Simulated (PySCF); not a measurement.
# C3H8BGa: NMR shifts and electronic excitations at several levels of theory

Aim: compute the NMR shifts and electronic excitations of C3H8BGa (`B[CH2][GaH][CH]=C`) at several levels, and see how far they spread and what each costs.

Programs: PySCF 2.14.0, with density-fitted response routines of our own. Each step states its level of theory. These are calculated values for one molecule in the gas phase, unless marked as measured. Atoms count from 0, in the outputs and in this text.

1 further run of the same task is left out (for a known fault of the program). Runs told in other sessions of the task aren't counted.

## 1. The starting structure

13 atoms, charge 0, multiplicity 1; geometry from: PBE0-D3(BJ)/def2-SVP.

Bonds of the start (Å): B0–C1 1.52, C1–Ga2 2.02, Ga2–C3 1.95, C3–C4 1.34, B0–H5 1.21, B0–H6 1.21, C1–H7 1.10, C1–H8 1.10, Ga2–H9 1.57, C3–H10 1.10, C4–H11 1.10, C4–H12 1.10.

## 2. Shielding tensors: PBE0/6-31G*

What the job is given:

```
{"job": {"kind": "nmr", "xc": "PBE0", "basis": "6-31G*", "pop": true}, "charge": 0, "multiplicity": 1}
B     -1.715030    -0.535433    -0.955161
C     -1.092915    -1.158740     0.280895
Ga    -0.242653     0.460787     1.127263
C      1.492028     1.022117     0.442745
C      1.987441     0.506845    -0.692790
H     -1.099018    -0.467680    -1.998566
H     -2.805935    -0.005382    -0.904104
H     -1.778407    -1.498243     1.071562
H     -0.245726    -1.844104     0.123486
H     -0.977026     1.145427     2.332702
H      2.084204     1.789653     0.957881
H      2.949458     0.826275    -1.113697
H      1.449851    -0.258273    -1.266479
```

With the program's defaults for keys left out, this is: GIAO PBE0/6-31G* NMR shielding, non-relativistic, gas phase.

The run is started by

```sh
$ OMP_NUM_THREADS=1 python probes_run.py task.json out
```

The driver reads the jobs from task.json and runs them one after another.

Output:

```text
coarse grid: 47912 points
cycle   1  E = -2067.9813593406  dE = -3.118e-01  |g| = 6.383e-01  |ddm| = 3.214e+00
cycle   2  E = -2067.9416453236  dE =  3.971e-02  |g| = 8.168e-01  |ddm| = 1.200e+00
cycle   3  E = -2068.0588797188  dE = -1.172e-01  |g| = 3.375e-02  |ddm| = 6.982e-01
cycle   4  E = -2068.0590160162  dE = -1.363e-04  |g| = 1.947e-02  |ddm| = 4.579e-02
cycle   5  E = -2068.0590969052  dE = -8.089e-05  |g| = 6.624e-03  |ddm| = 2.033e-02
cycle   6  E = -2068.0591078942  dE = -1.099e-05  |g| = 1.963e-03  |ddm| = 6.724e-03
cycle   7  E = -2068.0591090291  dE = -1.135e-06  |g| = 2.945e-04  |ddm| = 2.183e-03
final grid: 101104 points
cycle   8  E = -2068.0591306736  dE = -2.226e-08  |g| = 3.913e-04  |ddm| = 1.192e-03
cycle   9  E = -2068.0591306116  dE =  6.206e-08  |g| = 6.165e-04  |ddm| = 8.779e-04
cycle  10  E = -2068.0591307159  dE = -1.043e-07  |g| = 7.020e-05  |ddm| = 5.345e-04
cycle  11  E = -2068.0591307172  dE = -1.259e-09  |g| = 8.119e-06  |ddm| = 6.371e-05
cycle  12  E = -2068.0591307172  dE =  9.095e-13  |g| = 2.271e-06  |ddm| = 1.146e-05
converged SCF energy = -2068.0591307172

GIAO shielding tensors (ppm)
atom      isotropic    diamagn.    paramagn.     s11        s22        s33       span
  0 B       50.079     197.083    -147.003    -19.478     28.080    141.636    161.114
  1 C      140.994     248.184    -107.189     51.340    166.747    204.895    153.556
  2 Ga    1362.433    2644.675   -1282.242   1235.789   1366.476   1485.034    249.244
  3 C       52.346     247.801    -195.455    -55.067     30.891    181.215    236.282
  4 C       53.946     257.058    -203.112    -60.163     52.285    169.716    229.879
  5 H       24.577      31.258      -6.682     18.919     25.546     29.265     10.346
  6 H       24.877      29.794      -4.917     19.665     26.241     28.725      9.059
  7 H       28.218      29.403      -1.185     25.455     26.080     33.118      7.663
  8 H       28.584      31.074      -2.490     25.769     26.480     33.504      7.735
  9 H       24.808      29.131      -4.323     19.035     20.315     35.074     16.039
 10 H       25.045      27.514      -2.469     23.379     24.519     27.236      3.857
 11 H       25.270      28.092      -2.822     23.175     24.639     27.996      4.822
 12 H       25.203      33.580      -8.377     22.525     23.890     29.193      6.669
```

It took 11 s on 1 thread of Arm Neoverse V1, shared host; peak memory 0.58 GiB.

Shifts follow as δ = σ(reference) − σ, with reference shieldings (ppm) from runs at the same level and on the same kind of geometry: ¹H TMS 31.96, ¹³C TMS 194.1, ¹¹B BF3·OEt2 112.3, ⁷¹Ga GaH4- 1880. The references are single molecules in the gas phase. Shifts against hydride references such as AlH4− lie on their own scale. Atoms listed in one row are averaged.

| atoms | environment | σ (ppm) | δ (ppm) |
| --- | --- | --- | --- |
| C3 | alkene CH | 52.3 | 141.8 |
| C4 | terminal =CH2 carbon | 53.9 | 140.2 |
| C1 | sp3 CH2 bonded to B and Ga | 141.0 | 53.1 |
| H5, H6 | hydrogen on a boron bonded to C | 24.73 | 7.24 |
| H9 | hydrogen on a Ga bonded to 2 C | 24.81 | 7.16 |
| H10 | hydrogen on an alkene CH | 25.04 | 6.92 |
| H12 | hydrogen on a terminal =CH2 carbon | 25.20 | 6.76 |
| H11 | hydrogen on a terminal =CH2 carbon | 25.27 | 6.69 |
| H7, H8 | hydrogen on an sp3 CH2 bonded to B and Ga | 28.40 | 3.56 |
| B0 | boron bonded to C, 2 H | 50.1 | 62.2 |
| Ga2 | Ga bonded to 2 C, H | 1362 | 517 |

The run also stored atomic charges by several schemes (e):

| atoms | Mulliken | IAO | Hirshfeld | ESP fit |
| --- | --- | --- | --- | --- |
| B0 | 0.07 | -0.03 | 0.08 | 0.24 |
| C1 | -0.56 | -0.64 | -0.22 | -0.42 |
| Ga2 | 0.05 | 0.69 | 0.41 | 0.57 |
| C3 | -0.17 | -0.42 | -0.17 | -0.36 |
| C4 | -0.35 | -0.23 | -0.06 | -0.23 |

Mayer bond orders: B0–C1 1.14, C1–Ga2 0.88, Ga2–C3 1.05, C3–C4 1.89.

## 3. Nuclear shieldings: PBE0/def2-SVP

Same as in step 2 but for these lines:

```diff
@@ -1,2 +1,2 @@
-{"job": {"kind": "nmr", "xc": "PBE0", "basis": "6-31G*", "pop": true}, "charge": 0, "multiplicity": 1}
+{"job": {"kind": "nmr", "xc": "PBE0", "basis": "def2-SVP", "pop": true}, "charge": 0, "multiplicity": 1}
 B     -1.715030    -0.535433    -0.955161
```

Method: GIAO PBE0/def2-SVP NMR shielding, non-relativistic, gas phase.

Output:

```text
coarse grid: 47912 points
cycle   1  E = -2067.9220193692  dE = -3.596e-01  |g| = 5.985e-01  |ddm| = 3.562e+00
cycle   2  E = -2067.8868434312  dE =  3.518e-02  |g| = 7.561e-01  |ddm| = 1.141e+00
cycle   3  E = -2067.9924142196  dE = -1.056e-01  |g| = 2.796e-02  |ddm| = 6.662e-01
cycle   4  E = -2067.9925263573  dE = -1.121e-04  |g| = 1.670e-02  |ddm| = 4.435e-02
cycle   5  E = -2067.9925918695  dE = -6.551e-05  |g| = 6.537e-03  |ddm| = 2.038e-02
cycle   6  E = -2067.9926029551  dE = -1.109e-05  |g| = 1.657e-03  |ddm| = 6.751e-03
cycle   7  E = -2067.9926037623  dE = -8.072e-07  |g| = 2.279e-04  |ddm| = 1.883e-03
final grid: 101104 points
cycle   8  E = -2067.9925899767  dE = -3.609e-08  |g| = 2.713e-04  |ddm| = 1.438e-03
cycle   9  E = -2067.9925899473  dE =  2.938e-08  |g| = 4.231e-04  |ddm| = 6.837e-04
cycle  10  E = -2067.9925899987  dE = -5.136e-08  |g| = 5.301e-05  |ddm| = 4.028e-04
cycle  11  E = -2067.9925899994  dE = -7.303e-10  |g| = 6.792e-06  |ddm| = 5.322e-05
converged SCF energy = -2067.9925899994

GIAO shielding tensors (ppm)
atom      isotropic    diamagn.    paramagn.     s11        s22        s33       span
  0 B       46.170     197.329    -151.159    -27.703     23.723    142.491    170.194
  1 C      139.811     247.021    -107.211     44.889    166.635    207.908    163.019
  2 Ga    1308.194    2639.946   -1331.752   1167.804   1300.034   1456.743    288.940
  3 C       47.635     252.240    -204.605    -66.143     21.500    187.547    253.690
  4 C       49.210     253.968    -204.758    -69.559     44.953    172.235    241.794
  5 H       24.075      31.388      -7.313     18.132     25.255     28.838     10.706
  6 H       24.419      29.838      -5.419     18.837     26.043     28.376      9.539
  7 H       27.472      28.851      -1.379     24.686     25.561     32.169      7.484
  8 H       27.845      31.466      -3.621     25.258     25.480     32.796      7.538
  9 H       24.837      29.195      -4.358     19.703     20.222     34.586     14.883
 10 H       24.343      28.761      -4.418     21.719     24.196     27.113      5.394
 11 H       24.389      28.215      -3.826     21.886     23.978     27.302      5.416
 12 H       24.580      34.494      -9.914     21.344     23.351     29.045      7.701
```

Run time: 12 s. Hardware: 1 thread of Arm Neoverse V1, shared host; peak memory 0.72 GiB.

In short: δ C3 146.1, C4 144.5, C1 53.9, B0 64.5, H5 7.10, H10 7.00 ppm (means over like atoms).

## 4. Shielding tensors: PBE0/def2-TZVP

Same as in step 3 but for these lines:

```diff
@@ -1,2 +1,2 @@
-{"job": {"kind": "nmr", "xc": "PBE0", "basis": "def2-SVP", "pop": true}, "charge": 0, "multiplicity": 1}
+{"job": {"kind": "nmr", "xc": "PBE0", "basis": "def2-TZVP", "pop": true}, "charge": 0, "multiplicity": 1}
 B     -1.715030    -0.535433    -0.955161
```

Level: GIAO PBE0/def2-TZVP NMR shielding, non-relativistic, gas phase.

Output:

```text
coarse grid: 47912 points
cycle   1  E = -2068.2964575942  dE = -3.083e-01  |g| = 8.409e-01  |ddm| = 2.613e+00
cycle   2  E = -2068.2272103617  dE =  6.925e-02  |g| = 1.135e+00  |ddm| = 1.140e+00
cycle   3  E = -2068.3936272744  dE = -1.664e-01  |g| = 3.271e-02  |ddm| = 6.825e-01
cycle   4  E = -2068.3936982823  dE = -7.101e-05  |g| = 2.708e-02  |ddm| = 4.766e-02
cycle   5  E = -2068.3938677644  dE = -1.695e-04  |g| = 8.535e-03  |ddm| = 2.183e-02
cycle   6  E = -2068.3938860679  dE = -1.830e-05  |g| = 1.919e-03  |ddm| = 6.202e-03
cycle   7  E = -2068.3938870456  dE = -9.777e-07  |g| = 4.244e-04  |ddm| = 1.877e-03
final grid: 101104 points
cycle   8  E = -2068.3938803914  dE = -6.559e-08  |g| = 5.773e-04  |ddm| = 4.192e-03
cycle   9  E = -2068.3938802752  dE =  1.162e-07  |g| = 8.800e-04  |ddm| = 1.049e-03
cycle  10  E = -2068.3938804807  dE = -2.054e-07  |g| = 1.084e-04  |ddm| = 5.923e-04
cycle  11  E = -2068.3938804834  dE = -2.742e-09  |g| = 1.392e-05  |ddm| = 7.518e-05
cycle  12  E = -2068.3938804835  dE = -5.275e-11  |g| = 5.408e-06  |ddm| = 1.630e-05
converged SCF energy = -2068.3938804835

GIAO shielding tensors (ppm)
atom      isotropic    diamagn.    paramagn.     s11        s22        s33       span
  0 B       36.053     196.720    -160.667    -41.704     14.488    135.375    177.080
  1 C      129.229     244.926    -115.697     28.328    158.601    200.757    172.429
  2 Ga    1176.266    2645.796   -1469.531   1022.116   1154.741   1351.939    329.823
  3 C       31.844     248.949    -217.105    -90.795      8.269    178.059    268.853
  4 C       34.914     254.804    -219.890    -92.546     34.152    163.137    255.683
  5 H       24.288      30.914      -6.626     18.285     25.614     28.964     10.680
  6 H       24.610      29.918      -5.307     19.037     26.285     28.509      9.471
  7 H       27.609      28.907      -1.298     24.992     25.854     31.982      6.990
  8 H       28.022      30.777      -2.755     25.505     25.787     32.773      7.268
  9 H       24.916      28.548      -3.632     20.047     20.265     34.438     14.391
 10 H       24.321      28.442      -4.121     21.438     24.307     27.218      5.779
 11 H       24.325      28.690      -4.365     21.717     23.951     27.306      5.589
 12 H       24.628      33.260      -8.632     21.370     23.549     28.966      7.595
```

Run time: 29 s. Hardware: 1 thread of Arm Neoverse V1, shared host; peak memory 1 GiB.

In short: δ C3 154.8, C4 151.7, C1 57.4, B0 66.6, H10 7.16, H11 7.16 ppm.

## 5. NMR shieldings: PBE0/cc-pVDZ

Same as in step 4 but for these lines:

```diff
@@ -1,2 +1,2 @@
-{"job": {"kind": "nmr", "xc": "PBE0", "basis": "def2-TZVP", "pop": true}, "charge": 0, "multiplicity": 1}
+{"job": {"kind": "nmr", "xc": "PBE0", "basis": "cc-pVDZ", "pop": true}, "charge": 0, "multiplicity": 1}
 B     -1.715030    -0.535433    -0.955161
```

With the program's defaults for keys left out, this is: GIAO PBE0/cc-pVDZ NMR shielding, non-relativistic, gas phase.

Output:

```text
coarse grid: 47912 points
cycle   1  E = -2068.2563959978  dE = -2.882e-01  |g| = 4.513e-01  |ddm| = 6.695e+00
cycle   2  E = -2068.2398262561  dE =  1.657e-02  |g| = 5.070e-01  |ddm| = 2.177e+00
cycle   3  E = -2068.3142887403  dE = -7.446e-02  |g| = 3.334e-02  |ddm| = 1.128e+00
cycle   4  E = -2068.3145984104  dE = -3.097e-04  |g| = 1.568e-02  |ddm| = 9.961e-02
cycle   5  E = -2068.3146673274  dE = -6.892e-05  |g| = 3.959e-03  |ddm| = 4.419e-02
cycle   6  E = -2068.3146719282  dE = -4.601e-06  |g| = 1.070e-03  |ddm| = 9.409e-03
final grid: 101104 points
cycle   7  E = -2068.3146550307  dE =  3.455e-07  |g| = 1.594e-03  |ddm| = 5.339e-03
cycle   8  E = -2068.3146537668  dE =  1.264e-06  |g| = 2.666e-03  |ddm| = 6.817e-03
cycle   9  E = -2068.3146557336  dE = -1.967e-06  |g| = 2.214e-04  |ddm| = 4.149e-03
cycle  10  E = -2068.3146557474  dE = -1.380e-08  |g| = 2.174e-05  |ddm| = 3.853e-04
cycle  11  E = -2068.3146557475  dE = -1.351e-10  |g| = 3.897e-06  |ddm| = 6.102e-05
converged SCF energy = -2068.3146557475

GIAO shielding tensors (ppm)
atom      isotropic    diamagn.    paramagn.     s11        s22        s33       span
  0 B       48.577     199.557    -150.980    -24.807     27.841    142.697    167.503
  1 C      141.101     244.468    -103.367     46.231    168.662    208.409    162.178
  2 Ga    1377.657    2642.087   -1264.430   1229.300   1354.051   1549.621    320.321
  3 C       49.617     249.784    -200.168    -63.277     25.618    186.509    249.786
  4 C       52.095     254.605    -202.509    -66.211     49.358    173.140    239.352
  5 H       23.964      31.767      -7.803     18.113     25.113     28.665     10.551
  6 H       24.317      30.047      -5.731     18.811     25.933     28.206      9.396
  7 H       27.339      28.368      -1.028     24.556     25.523     31.939      7.382
  8 H       27.699      31.043      -3.343     25.153     25.317     32.628      7.475
  9 H       24.664      29.286      -4.621     19.463     20.020     34.511     15.048
 10 H       24.206      28.632      -4.426     21.553     24.112     26.954      5.401
 11 H       24.215      27.803      -3.587     21.666     23.851     27.128      5.462
 12 H       24.437      34.626     -10.189     21.246     23.248     28.817      7.570
```

Wall time 13 s (1 thread of Arm Neoverse V1, shared host); peak memory 0.7 GiB.

Key values: δ C3 147.1, C4 144.7, C1 55.7, B0 65.2, H5 7.15, H10 7.08 ppm (means over like atoms).

## 6. NMR shieldings: PBE0/cc-pVTZ

Same as in step 5 but for these lines:

```diff
@@ -1,2 +1,2 @@
-{"job": {"kind": "nmr", "xc": "PBE0", "basis": "cc-pVDZ", "pop": true}, "charge": 0, "multiplicity": 1}
+{"job": {"kind": "nmr", "xc": "PBE0", "basis": "cc-pVTZ", "pop": true}, "charge": 0, "multiplicity": 1}
 B     -1.715030    -0.535433    -0.955161
```

Level: GIAO PBE0/cc-pVTZ NMR shielding, non-relativistic, gas phase.

Output:

```text
coarse grid: 47912 points
cycle   1  E = -2068.3482587261  dE = -3.121e-01  |g| = 6.231e-01  |ddm| = 8.713e+00
cycle   2  E = -2068.3107534640  dE =  3.751e-02  |g| = 7.438e-01  |ddm| = 5.806e+00
cycle   3  E = -2068.4276901106  dE = -1.169e-01  |g| = 3.340e-02  |ddm| = 3.854e+00
cycle   4  E = -2068.4279515040  dE = -2.614e-04  |g| = 2.177e-02  |ddm| = 1.529e-01
cycle   5  E = -2068.4280650072  dE = -1.135e-04  |g| = 6.829e-03  |ddm| = 6.448e-02
cycle   6  E = -2068.4280757869  dE = -1.078e-05  |g| = 2.249e-03  |ddm| = 1.552e-02
cycle   7  E = -2068.4280769891  dE = -1.202e-06  |g| = 4.260e-04  |ddm| = 6.907e-03
final grid: 101104 points
cycle   8  E = -2068.4280608900  dE = -6.243e-08  |g| = 6.379e-04  |ddm| = 9.233e-03
cycle   9  E = -2068.4280606802  dE =  2.098e-07  |g| = 1.106e-03  |ddm| = 4.381e-03
cycle  10  E = -2068.4280609989  dE = -3.187e-07  |g| = 8.299e-05  |ddm| = 2.444e-03
cycle  11  E = -2068.4280610006  dE = -1.683e-09  |g| = 1.495e-05  |ddm| = 3.404e-04
cycle  12  E = -2068.4280610006  dE = -6.548e-11  |g| = 4.417e-06  |ddm| = 5.988e-05
converged SCF energy = -2068.4280610006

GIAO shielding tensors (ppm)
atom      isotropic    diamagn.    paramagn.     s11        s22        s33       span
  0 B       37.050     197.422    -160.371    -39.900     15.137    135.914    175.813
  1 C      130.255     239.202    -108.947     29.957    159.416    201.392    171.435
  2 Ga    1260.414    2640.696   -1380.283   1121.172   1239.057   1421.012    299.839
  3 C       33.977     242.733    -208.756    -87.484     10.308    179.105    266.589
  4 C       36.491     253.641    -217.150    -89.808     35.627    163.654    253.462
  5 H       24.191      30.669      -6.479     18.156     25.521     28.895     10.739
  6 H       24.534      29.877      -5.343     18.927     26.224     28.449      9.522
  7 H       27.348      28.648      -1.300     24.694     25.564     31.787      7.093
  8 H       27.750      29.814      -2.064     25.222     25.474     32.553      7.331
  9 H       24.857      28.886      -4.029     19.977     20.205     34.388     14.411
 10 H       24.102      28.235      -4.133     21.241     23.998     27.068      5.827
 11 H       24.149      28.859      -4.711     21.575     23.692     27.178      5.604
 12 H       24.441      32.393      -7.952     21.230     23.286     28.807      7.577
```

It took 43 s on 1 thread of Arm Neoverse V1, shared host; peak memory 1.1 GiB.

In short: δ C3 153.3, C4 150.8, C1 57.0, B0 65.7, H10 7.19, H11 7.14 ppm.

## 7. Shielding tensors: PBE0/aug-cc-pVDZ

Same as in step 6 but for these lines:

```diff
@@ -1,2 +1,2 @@
-{"job": {"kind": "nmr", "xc": "PBE0", "basis": "cc-pVTZ", "pop": true}, "charge": 0, "multiplicity": 1}
+{"job": {"kind": "nmr", "xc": "PBE0", "basis": "aug-cc-pVDZ", "pop": true}, "charge": 0, "multiplicity": 1}
 B     -1.715030    -0.535433    -0.955161
```

Level: GIAO PBE0/aug-cc-pVDZ NMR shielding, non-relativistic, gas phase.

Output:

```text
coarse grid: 47912 points
cycle   1  E = -2068.2623534980  dE = -2.949e-01  |g| = 4.713e-01  |ddm| = 9.840e+00
cycle   2  E = -2068.2413370507  dE =  2.102e-02  |g| = 5.377e-01  |ddm| = 3.586e+00
cycle   3  E = -2068.3233976410  dE = -8.206e-02  |g| = 3.578e-02  |ddm| = 1.717e+00
cycle   4  E = -2068.3237588746  dE = -3.612e-04  |g| = 1.596e-02  |ddm| = 1.939e-01
cycle   5  E = -2068.3238255019  dE = -6.663e-05  |g| = 3.843e-03  |ddm| = 7.154e-02
cycle   6  E = -2068.3238299685  dE = -4.467e-06  |g| = 1.004e-03  |ddm| = 1.261e-02
final grid: 101104 points
cycle   7  E = -2068.3238170159  dE =  1.111e-07  |g| = 1.361e-03  |ddm| = 1.621e-02
cycle   8  E = -2068.3238163283  dE =  6.876e-07  |g| = 2.079e-03  |ddm| = 8.154e-03
cycle   9  E = -2068.3238175252  dE = -1.197e-06  |g| = 2.189e-04  |ddm| = 4.697e-03
cycle  10  E = -2068.3238175384  dE = -1.316e-08  |g| = 2.543e-05  |ddm| = 4.778e-04
cycle  11  E = -2068.3238175385  dE = -1.623e-10  |g| = 5.136e-06  |ddm| = 1.026e-04
converged SCF energy = -2068.3238175385

GIAO shielding tensors (ppm)
atom      isotropic    diamagn.    paramagn.     s11        s22        s33       span
  0 B       45.727     229.034    -183.306    -27.662     25.573    139.272    166.934
  1 C      139.817     204.771     -64.954     43.162    167.315    208.973    165.811
  2 Ga    1343.324    2636.407   -1293.083   1194.838   1321.565   1513.569    318.731
  3 C       47.279     211.085    -163.806    -67.598     24.635    184.800    252.398
  4 C       51.616     205.196    -153.581    -66.131     48.214    172.763    238.894
  5 H       24.079      28.106      -4.027     18.102     25.355     28.779     10.677
  6 H       24.404      26.021      -1.618     18.819     26.105     28.287      9.468
  7 H       27.455      33.040      -5.585     24.832     25.695     31.840      7.008
  8 H       27.834      30.482      -2.648     25.326     25.503     32.673      7.347
  9 H       24.704      26.618      -1.914     19.755     20.008     34.349     14.594
 10 H       24.128      37.169     -13.041     21.324     24.215     26.846      5.522
 11 H       24.082      35.225     -11.143     21.502     23.796     26.948      5.446
 12 H       24.453      27.735      -3.283     21.224     23.465     28.669      7.445
```

It took 26 s on 1 thread of Arm Neoverse V1, shared host; peak memory 0.94 GiB.

This run: δ C3 147.8, C4 143.5, C1 55.3, B0 64.4, H11 7.31, H10 7.27 ppm.

## 8. Nuclear shieldings: PBE0/pcSseg-0

Same as in step 7 but for these lines:

```diff
@@ -1,2 +1,2 @@
-{"job": {"kind": "nmr", "xc": "PBE0", "basis": "aug-cc-pVDZ", "pop": true}, "charge": 0, "multiplicity": 1}
+{"job": {"kind": "nmr", "xc": "PBE0", "basis": "pcSseg-0", "pop": true}, "charge": 0, "multiplicity": 1}
 B     -1.715030    -0.535433    -0.955161
```

Level: GIAO PBE0/pcSseg-0 NMR shielding, non-relativistic, gas phase.

Output:

```text
coarse grid: 47912 points
cycle   1  E = -2065.7777970121  dE = -8.217e-01  |g| = 3.755e-01  |ddm| = 3.471e+00
cycle   2  E = -2065.7739420230  dE =  3.855e-03  |g| = 3.872e-01  |ddm| = 8.985e-01
cycle   3  E = -2065.8149688181  dE = -4.103e-02  |g| = 4.485e-02  |ddm| = 4.905e-01
cycle   4  E = -2065.8153901331  dE = -4.213e-04  |g| = 2.316e-02  |ddm| = 7.505e-02
cycle   5  E = -2065.8155306797  dE = -1.405e-04  |g| = 7.317e-03  |ddm| = 2.948e-02
cycle   6  E = -2065.8155447503  dE = -1.407e-05  |g| = 1.647e-03  |ddm| = 9.010e-03
cycle   7  E = -2065.8155454911  dE = -7.408e-07  |g| = 3.287e-04  |ddm| = 2.074e-03
final grid: 101104 points
cycle   8  E = -2065.8155458395  dE = -4.099e-08  |g| = 3.351e-04  |ddm| = 1.468e-03
cycle   9  E = -2065.8155458199  dE =  1.957e-08  |g| = 4.280e-04  |ddm| = 9.117e-04
cycle  10  E = -2065.8155458701  dE = -5.011e-08  |g| = 6.649e-05  |ddm| = 5.185e-04
cycle  11  E = -2065.8155458712  dE = -1.142e-09  |g| = 1.024e-05  |ddm| = 6.981e-05
cycle  12  E = -2065.8155458712  dE = -4.229e-11  |g| = 2.358e-06  |ddm| = 1.573e-05
converged SCF energy = -2065.8155458712

GIAO shielding tensors (ppm)
atom      isotropic    diamagn.    paramagn.     s11        s22        s33       span
  0 B       31.813     191.805    -159.992    -47.778      4.008    139.209    186.988
  1 C      132.781     262.257    -129.476     27.301    164.485    206.556    179.255
  2 Ga    1288.631    2627.572   -1338.941   1096.867   1242.872   1526.156    429.289
  3 C       35.236     262.294    -227.058    -87.511      6.114    187.105    274.616
  4 C       33.630     258.509    -224.879    -98.688     29.594    169.984    268.672
  5 H       24.567      29.080      -4.512     18.136     25.713     29.853     11.717
  6 H       24.876      29.199      -4.323     18.949     26.446     29.234     10.284
  7 H       29.026      32.490      -3.464     25.929     26.959     34.190      8.261
  8 H       29.289      32.940      -3.651     26.280     27.051     34.535      8.256
  9 H       25.547      29.140      -3.593     20.012     21.311     35.319     15.307
 10 H       25.632      30.476      -4.844     23.587     25.635     27.675      4.087
 11 H       25.423      28.411      -2.988     23.161     25.297     27.811      4.650
 12 H       25.648      32.193      -6.546     22.689     24.901     29.354      6.665
```

It took 6.8 s on 1 thread of Arm Neoverse V1, shared host; peak memory 0.54 GiB.

This run: δ C4 159.9, C3 158.3, C1 60.7, B0 73.1, H5 8.11, H11 7.41 ppm (means over like atoms).

(Continued in part 2 of 2.)
